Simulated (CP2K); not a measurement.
**CH2NSn (SMILES N#[C][SnH2]) at GFN1-xTB**

Aim: the vertical electron affinity of CH2NSn at GFN1-xTB, from 2 runs. 

Program for the calculation: CP2K 2026.2.

1 further run of the same task is left out (set aside as unsound or not needed).

## (1) The system as given

The species is CH2NSn (5 atoms), meant as a doublet with charge 0. SMILES: `N#[C][SnH2]`. Geometry: relaxed at PBE0-D4/def2-TZVP.

Bond lengths: N1–C2 1.154 Å, C2–Sn3 2.115 Å, Sn3–H4 1.710 Å, Sn3–H5 1.710 Å. Angles: N1–C2–Sn3 175.8°, C2–Sn3–H4 105.7°, C2–Sn3–H5 105.7°, H4–Sn3–H5 113.6°.

## (2) The energy at GFN1-xTB

mol.inp

```
&GLOBAL
 PROJECT mol
 RUN_TYPE ENERGY
 PRINT_LEVEL MEDIUM
&END GLOBAL

&FORCE_EVAL
 METHOD Quickstep
 &DFT
  CHARGE 0
  MULTIPLICITY 2
  UNRESTRICTED_KOHN_SHAM T
  &QS
   METHOD XTB
   EPS_DEFAULT 1.0E-10
   &XTB
    GFN_TYPE 1
    CHECK_ATOMIC_CHARGES F
   &END XTB
  &END QS
  # cluster boundary conditions
  &POISSON
   PERIODIC NONE
   POISSON_SOLVER ANALYTIC
  &END POISSON
  # SCF settings
  &SCF
   SCF_GUESS ATOMIC
   EPS_SCF 1.0E-07
   MAX_SCF 80
   &DIAGONALIZATION
    ALGORITHM STANDARD
   &END DIAGONALIZATION
   &MIXING
    METHOD BROYDEN_MIXING
    ALPHA 0.2
    NBUFFER 8
   &END MIXING
  &END SCF
  &PRINT
   &MOMENTS
    PERIODIC F
    REFERENCE COM
    MAX_MOMENT 1
   &END MOMENTS
   &MO ON
    ENERGIES T
    OCCUPATION_NUMBERS T
    NDIGITS 6
    &EACH
     QS_SCF 0
    &END EACH
    ADD_LAST NUMERIC
   &END MO
   &HIRSHFELD OFF
   &END HIRSHFELD
  &END PRINT
 &END DFT
 &SUBSYS
  &CELL
   ABC [angstrom] 18.5 19.5 18.8
   PERIODIC NONE
  &END CELL
  &COORD
   N      0.833800    -1.535700     1.665600
   C      0.506000    -0.851500     0.796000
   Sn     0.009600     0.331100    -0.886300
   H     -1.648500     0.038200    -1.184000
   H      0.349000     1.944400    -0.432600
  &END COORD
  &TOPOLOGY
   &CENTER_COORDINATES
   &END CENTER_COORDINATES
  &END TOPOLOGY
 &END SUBSYS
&END FORCE_EVAL
```

Launch:

```console
$ OMP_NUM_THREADS=1 cp2k.psmp -i mol.inp > mol.out 2>&1
```

Standard output, cut to the lines that bear on the results:

```text
CP2K| version string:                                       CP2K version 2026.2
[...]
 GLOBAL| Method name                                                        CP2K
[...]
 GLOBAL| Run type                                                         ENERGY
[...]
                             - Atoms:                                          5
[...]
                             - Spherical basis functions:                     21
[...]
 Number of electrons:                                                          8
[...]
     1 NoMix/Diag. 0.20E+00    0.0     0.55174631        -8.6373254455 -8.64E+00
[...]
    24 Broy./Diag. 0.20E+00    0.0     0.00000009        -8.7569308673  2.32E-07
  *** SCF run converged in    24 steps ***
[...]
 TB_DIPOLE| Moment [Debye]         -0.87487938       1.73120757      -2.07401956
 TB_DIPOLE| Derivative [a.u.]       0.00000000       0.00000000       0.00000000
[...]
 ENERGY| Total FORCE_EVAL ( QS ) energy [hartree]             -8.756930867272070
[...]
```

It took 0.36 s on 1 thread of Arm Neoverse V1, shared host.

## (3) The singlet anion

run.inp

```
&GLOBAL
  PROJECT_NAME run
  RUN_TYPE ENERGY
  PRINT_LEVEL MEDIUM
&END GLOBAL

&FORCE_EVAL
  METHOD Quickstep
  &DFT
    CHARGE -1
    &QS
      METHOD XTB
      EPS_DEFAULT 1.0E-10
      &XTB
        GFN_TYPE 1
        CHECK_ATOMIC_CHARGES F
      &END XTB
    &END QS
    &POISSON
      PERIODIC NONE
      POISSON_SOLVER ANALYTIC
    &END POISSON
    # SCF settings
    &SCF
      SCF_GUESS ATOMIC
      EPS_SCF 1.0E-07
      MAX_SCF 80
      &DIAGONALIZATION
        ALGORITHM STANDARD
      &END DIAGONALIZATION
      &MIXING
        METHOD BROYDEN_MIXING
        ALPHA 0.2
        NBUFFER 8
      &END MIXING
    &END SCF
    &PRINT
      &MOMENTS
        PERIODIC F
        REFERENCE COM
        MAX_MOMENT 1
      &END MOMENTS
      &MO ON
        ENERGIES T
        OCCUPATION_NUMBERS T
        NDIGITS 6
        &EACH
          QS_SCF 0
        &END EACH
        ADD_LAST NUMERIC
      &END MO
      &HIRSHFELD OFF
      &END HIRSHFELD
    &END PRINT
  &END DFT
  # atoms, cell and kinds
  &SUBSYS
    &CELL
      ABC 18.5 19.5 18.8
      PERIODIC NONE
    &END CELL
    &COORD
      N      0.833800    -1.535700     1.665600
      C      0.506000    -0.851500     0.796000
      Sn     0.009600     0.331100    -0.886300
      H     -1.648500     0.038200    -1.184000
      H      0.349000     1.944400    -0.432600
    &END COORD
    &TOPOLOGY
      &CENTER_COORDINATES
      &END CENTER_COORDINATES
    &END TOPOLOGY
  &END SUBSYS
&END FORCE_EVAL
```

Launch:

```console
$ OMP_NUM_THREADS=1 cp2k.psmp run.inp > run.out
```

Standard output, cut to the lines that bear on the results:

```text
CP2K| version string:                                       CP2K version 2026.2
[...]
 GLOBAL| Method name                                                        CP2K
[...]
 GLOBAL| Run type                                                         ENERGY
[...]
                             - Atoms:                                          5
[...]
                             - Spherical basis functions:                     21
[...]
 Number of electrons:                                                         16
[...]
     1 NoMix/Diag. 0.20E+00    0.0     0.89533936        -8.9431957363 -8.94E+00
[...]
    16 Broy./Diag. 0.20E+00    0.0     0.00000010        -9.0191581241 -3.00E-07
  *** SCF run converged in    16 steps ***
[...]
 TB_DIPOLE| Moment [Debye]         -0.27807346       1.61876474      -3.37897556
 TB_DIPOLE| Derivative [a.u.]       0.00000000       0.00000000       0.00000000
[...]
 ENERGY| Total FORCE_EVAL ( QS ) energy [hartree]             -9.019158124058333
[...]
```

Wall time 0.34 s (1 thread of Arm Neoverse V1, shared host).

## (4) Outcome

At GFN1-xTB:

| quantity | value |
| --- | --- |
| doublet CH2NSn: total energy | -8.75693 Eh |
| doublet CH2NSn: dipole moment (from atomic charges alone) | 2.84 D |
| doublet CH2NSn: HOMO energy (highest over α and β) | -10.45 eV |
| doublet CH2NSn: dispersion energy | -3.30 kJ/mol |
| singlet anion: total energy | -9.01916 Eh |
| singlet anion: HOMO energy | -3.79 eV |
| singlet anion: dispersion energy | -3.30 kJ/mol |
| vertical electron affinity (to the singlet anion) | 7.136 eV |

At fixed nuclei the extra electron is bound by 7.14 eV (688 kJ/mol). A minimal valence basis can't be trusted even for the sign of an electron affinity. No empirical shift is applied, and without it xTB methods put this difference several eV too high. The dipole (doublet CH2NSn) comes from point charges on the atoms alone, without atomic dipoles, so it is partial.
